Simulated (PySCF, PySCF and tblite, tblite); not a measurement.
**C6H12OSe: a path driven as rotation about a bond, and NMR exchange**

How fast is rotation about a bond in C6H12OSe (`CC(C)[C@H]1COC[Se]1`), and when do the exchanging lines merge?

Computed with tblite 0.8.0 (tight binding) and PySCF 2.14.0 (DFT, with response routines of our own); each step states its level. Atoms count from 0 throughout.

## (1) The molecule as given

20 atoms, charge 0, multiplicity 1; geometry from: force field or distance geometry start.

Bonds of the start (Å): C0–C1 1.52, C0–H10 1.11, C0–H8 1.11, C0–H9 1.10, C1–C2 1.54, C1–C3 1.55, C1–H11 1.11, C2–H12 1.11, C2–H13 1.11, C2–H14 1.13, C3–C4 1.51, C3–H15 1.12, C3–Se7 1.95, C4–H16 1.12, C4–H17 1.12, C4–O5 1.40, C6–H18 1.11, C6–H19 1.11, C6–Se7 1.94, O5–C6 1.41.

## (2) GFN2-xTB relaxation, start minimum

The job: settings as JSON, then the geometry in Å.

```
{"job": {"xc": "GFN2-xTB", "basis": "xTB", "kind": "relax"}, "charge": 0, "multiplicity": 1}
C     -1.662300     0.341100    -1.268400
C     -1.013700     0.333700     0.110700
C     -1.985700    -0.263900     1.145600
C      0.323100    -0.458100     0.100200
C      1.330100     0.059100    -0.905300
O      2.613100    -0.402000    -0.589800
C      2.856100    -0.072600     0.755800
Se     1.251700    -0.347900     1.811600
H     -2.648500     0.857300    -1.221300
H     -1.047500     0.896500    -1.992100
H     -1.831200    -0.694000    -1.638500
H     -0.802100     1.378700     0.414800
H     -1.594400    -0.185900     2.182300
H     -2.201200    -1.327800     0.910000
H     -2.955200     0.312400     1.126300
H      0.122600    -1.538600    -0.089900
H      1.327900     1.178300    -0.942200
H      1.066100    -0.317200    -1.925100
H      3.660200    -0.724100     1.162400
H      3.186000     0.985500     0.849800
```

On the command line:

```
$ OMP_NUM_THREADS=1 python ens_run.py task.json out
```

This one command runs the whole study; its stages follow in the order run.

What it wrote:

```text
step      E/eV     max force
  0    -713.01911    1.440
  1    -713.14572    0.561
  2    -713.18265    0.325
  3    -713.19380    0.250
  4    -713.20189    0.192
  5    -713.20703    0.154
  6    -713.21182    0.139
  7    -713.21458    0.131
  8    -713.21624    0.078
  9    -713.21739    0.077
 10    -713.21851    0.080
 11    -713.21967    0.085
 12    -713.22078    0.083
 13    -713.22174    0.086
 14    -713.22252    0.081
 15    -713.22309    0.055
 16    -713.22352    0.047
 17    -713.22387    0.048
 18    -713.22418    0.046
 19    -713.22446    0.043
 20    -713.22470    0.047
 21    -713.22493    0.045
 22    -713.22512    0.035
 23    -713.22527    0.032
 24    -713.22539    0.029
 25    -713.22552    0.040
 26    -713.22565    0.034
 27    -713.22576    0.022
 28    -713.22586    0.021
 29    -713.22595    0.028
 30    -713.22608    0.037
 31    -713.22623    0.033
 32    -713.22640    0.033
 33    -713.22656    0.036
 34    -713.22673    0.037
 35    -713.22695    0.041
 36    -713.22719    0.037
 37    -713.22739    0.035
 38    -713.22755    0.026
 39    -713.22767    0.033
 40    -713.22779    0.033
 41    -713.22789    0.020
 42    -713.22796    0.019
 43    -713.22802    0.014
 44    -713.22806    0.013
 45    -713.22809    0.012
 46    -713.22811    0.011
 47    -713.22813    0.009
 48    -713.22814    0.007
 49    -713.22815    0.005
 50    -713.22816    0.006
 51    -713.22816    0.007
 52    -713.22817    0.005
 53    -713.22818    0.006
 54    -713.22818    0.006
 55    -713.22819    0.007
 56    -713.22819    0.007
 57    -713.22820    0.008
 58    -713.22822    0.010
 59    -713.22823    0.012
 60    -713.22825    0.010
 61    -713.22827    0.008
 62    -713.22828    0.009
 63    -713.22830    0.009
 64    -713.22831    0.009
 65    -713.22832    0.006
 66    -713.22833    0.007
 67    -713.22834    0.007
 68    -713.22835    0.007
 69    -713.22836    0.007
 70    -713.22837    0.007
 71    -713.22838    0.009
 72    -713.22839    0.006
 73    -713.22839    0.004
 74    -713.22839    0.003
```

The energy fell by 0.209 eV, and the atoms moved 0.08 Å (root mean square).

## (3) Relaxed scan, rotation

The job: settings as JSON, then the geometry in Å.

```
{"job": {"xc": "GFN2-xTB", "basis": "xTB", "coordinate": [["t", [0, 1, 3, 4], 0.1111111111111111], ["t", [0, 1, 3, 7], 0.1111111111111111], ["t", [0, 1, 3, 15], 0.1111111111111111], ["t", [2, 1, 3, 4], 0.1111111111111111], ["t", [2, 1, 3, 7], 0.1111111111111111], ["t", [2, 1, 3, 15], 0.1111111111111111], ["t", [11, 1, 3, 4], 0.1111111111111111], ["t", [11, 1, 3, 7], 0.1111111111111111], ["t", [11, 1, 3, 15], 0.1111111111111111]], "kind": "drive"}, "charge": 0, "multiplicity": 1}
C     -1.669661     0.347820    -1.271993
C     -1.016852     0.334582     0.110577
C     -1.982574    -0.245250     1.140506
C      0.272970    -0.476896     0.083643
C      1.329389     0.036165    -0.903672
O      2.591985    -0.449121    -0.529670
C      2.874110    -0.044697     0.754368
Se     1.241952    -0.447623     1.830883
H     -2.620694     0.872935    -1.225321
H     -1.039750     0.847790    -2.003150
H     -1.856298    -0.668826    -1.611582
H     -0.772742     1.364344     0.397345
H     -1.512919    -0.270615     2.125092
H     -2.263527    -1.260362     0.867828
H     -2.883699     0.359847     1.202056
H      0.053983    -1.530047    -0.119572
H      1.329126     1.137363    -0.902790
H      1.141795    -0.328638    -1.914420
H      3.725877    -0.605700     1.135476
H      3.052380     1.037608     0.831361
```

What it wrote:

```text
point  coordinate     E/eV
  0     32.100     -713.19338
  1     47.100     -713.14067
  2     62.300     -713.08631
  3     77.600     -713.06445
  4     93.000     -713.08694
  5    108.200     -713.14051
  6    122.900     -713.18849
  7    137.500     -713.20188
```

The highest point is number 3, 3.0 kcal/mol above the first.

## (4) Nudged elastic band, leg 1

Changed since step 3:

```diff
@@ -1,2 +1,2 @@
-{"job": {"xc": "GFN2-xTB", "basis": "xTB", "coordinate": [["t", [0, 1, 3, 4], 0.1111111111111111], ["t", [0, 1, 3, 7], 0.1111111111111111], ["t", [0, 1, 3, 15], 0.1111111111111111], ["t", [2, 1, 3, 4], 0.1111111111111111], ["t", [2, 1, 3, 7], 0.1111111111111111], ["t", [2, 1, 3, 15], 0.1111111111111111], ["t", [11, 1, 3, 4], 0.1111111111111111], ["t", [11, 1, 3, 7], 0.1111111111111111], ["t", [11, 1, 3, 15], 0.1111111111111111]], "kind": "drive"}, "charge": 0, "multiplicity": 1}
+{"job": {"xc": "GFN2-xTB", "basis": "xTB", "kind": "neb"}, "charge": 0, "multiplicity": 1}
 C     -1.669661     0.347820    -1.271993
```

What it wrote:

```text
image   E - E0 / eV
  0       0.0000
  1       0.0762
  2       0.1297
  3       0.1626
  4       0.1021
  5       0.0363
  6       0.0239
```

The highest point is number 3, 3.8 kcal/mol above the first.

## (5) Saddle search, leg 1

The job: settings as JSON, then the geometry in Å.

```
{"job": {"xc": "GFN2-xTB", "basis": "xTB", "kind": "saddle"}, "charge": 0, "multiplicity": 1}
C     -2.009279    -0.226232    -1.249217
C     -1.032158     0.319744    -0.208923
C     -1.644433     0.214993     1.184751
C      0.325832    -0.394025    -0.338080
C      1.480751     0.565547    -0.668747
O      2.709154    -0.049831    -0.389209
C      2.729893    -0.418448     0.935759
Se     1.014487    -1.385872     1.259815
H     -2.946451     0.325003    -1.210876
H     -1.599164    -0.132348    -2.252698
H     -2.221219    -1.275281    -1.055880
H     -0.866873     1.383378    -0.422510
H     -0.987124     0.653784     1.931770
H     -1.808259    -0.831501     1.443321
H     -2.598083     0.736814     1.215622
H      0.269668    -1.163270    -1.113569
H      1.378882     1.485716    -0.072864
H      1.483262     0.821429    -1.730199
H      3.577014    -1.074870     1.124815
H      2.744102     0.445268     1.616922
```

What it wrote:

```text
step      E/eV     max force
  0    -713.06575   0.0209
  1    -713.06849   0.0661
  2    -713.06699   0.0182
  3    -713.06848   0.0329
  4    -713.06938   0.0370
  5    -713.06951   0.0081
  6    -713.06952   0.0000
lowest wavenumbers (cm-1): -58.8 84.3 171.5 238.9 257.5 279.2
```

Point group C1; 1 imaginary mode, 59i cm⁻¹, carried by C2, C0, Se7. Steps downhill from it reached both ends.

## (6) Shieldings, start: PBE0/pcSseg-1

The job: settings as JSON, then the geometry in Å.

```
{"job": {"kind": "nmr", "xc": "PBE0", "basis": "pcSseg-1", "pop": false}, "charge": 0, "multiplicity": 1}
C     -1.669661     0.347820    -1.271993
C     -1.016852     0.334582     0.110577
C     -1.982574    -0.245250     1.140506
C      0.272970    -0.476896     0.083643
C      1.329389     0.036165    -0.903672
O      2.591985    -0.449121    -0.529670
C      2.874110    -0.044697     0.754368
Se     1.241952    -0.447623     1.830883
H     -2.620694     0.872935    -1.225321
H     -1.039750     0.847790    -2.003150
H     -1.856298    -0.668826    -1.611582
H     -0.772742     1.364344     0.397345
H     -1.512919    -0.270615     2.125092
H     -2.263527    -1.260362     0.867828
H     -2.883699     0.359847     1.202056
H      0.053983    -1.530047    -0.119572
H      1.329126     1.137363    -0.902790
H      1.141795    -0.328638    -1.914420
H      3.725877    -0.605700     1.135476
H      3.052380     1.037608     0.831361
```

What it wrote:

```text
coarse grid: 73256 points
cycle   1  E = -2711.6080650563  dE = -7.154e-02  |g| = 8.558e-01  |ddm| = 4.026e+00
cycle   2  E = -2711.5606877320  dE =  4.738e-02  |g| = 8.612e-01  |ddm| = 1.070e+00
cycle   3  E = -2711.6753428639  dE = -1.147e-01  |g| = 2.294e-01  |ddm| = 8.045e-01
cycle   4  E = -2711.6843426323  dE = -9.000e-03  |g| = 4.658e-02  |ddm| = 2.045e-01
cycle   5  E = -2711.6847521538  dE = -4.095e-04  |g| = 1.539e-02  |ddm| = 5.373e-02
cycle   6  E = -2711.6848075303  dE = -5.538e-05  |g| = 3.040e-03  |ddm| = 1.629e-02
cycle   7  E = -2711.6848091789  dE = -1.649e-06  |g| = 1.231e-03  |ddm| = 3.492e-03
final grid: 156000 points
cycle   8  E = -2711.6848527666  dE =  2.898e-07  |g| = 1.769e-03  |ddm| = 3.918e-03
cycle   9  E = -2711.6848517313  dE =  1.035e-06  |g| = 2.686e-03  |ddm| = 4.305e-03
cycle  10  E = -2711.6848535774  dE = -1.846e-06  |g| = 1.841e-04  |ddm| = 2.642e-03
cycle  11  E = -2711.6848535849  dE = -7.494e-09  |g| = 2.833e-05  |ddm| = 1.755e-04
cycle  12  E = -2711.6848535850  dE = -1.146e-10  |g| = 6.553e-06  |ddm| = 2.137e-05
converged SCF energy = -2711.6848535850

GIAO shielding tensors (ppm)
atom      isotropic    diamagn.    paramagn.     s11        s22        s33       span
  0 C      163.666     247.947     -84.281    151.131    153.020    186.847     35.715
  1 C      148.508     245.584     -97.076    133.649    149.955    161.920     28.271
  2 C      156.227     247.573     -91.346    130.450    152.304    185.928     55.478
  3 C      117.308     249.030    -131.722     62.768    139.296    149.861     87.093
  4 C      106.275     247.309    -141.034     65.680     99.990    153.154     87.474
  5 O      232.258     395.467    -163.209    153.494    213.973    329.305    175.811
  6 C      108.896     247.144    -138.248     53.661    105.380    167.647    113.986
  7 Se    1422.687    3000.311   -1577.623    936.078   1248.840   2083.143   1147.065
  8 H       30.642      29.755       0.887     25.920     28.001     38.005     12.085
  9 H       30.696      30.861      -0.165     25.162     30.082     36.844     11.681
 10 H       31.072      30.849       0.224     27.686     28.836     36.695      9.009
 11 H       30.074      32.502      -2.429     26.937     29.758     33.526      6.590
 12 H       30.398      30.576      -0.179     23.846     32.340     35.007     11.160
 13 H       30.814      30.583       0.231     28.052     28.192     36.198      8.146
 14 H       30.495      29.621       0.873     25.922     27.505     38.057     12.135
 15 H       28.125      33.026      -4.901     24.230     26.929     33.215      8.986
 16 H       28.601      31.436      -2.834     22.716     29.334     33.754     11.039
 17 H       27.248      30.394      -3.146     21.534     28.283     31.927     10.394
 18 H       26.307      28.461      -2.153     20.662     24.757     33.502     12.840
 19 H       26.402      29.248      -2.846     19.462     25.118     34.627     15.166
```

Run time: 36 s. Hardware: 1 thread of Arm Neoverse V2, shared host; peak memory 1 GiB.

Key values: HOMO -6.06 eV, LUMO 0.01 eV; dipole 1.73 D.

(Continued in part 2 of 2.)
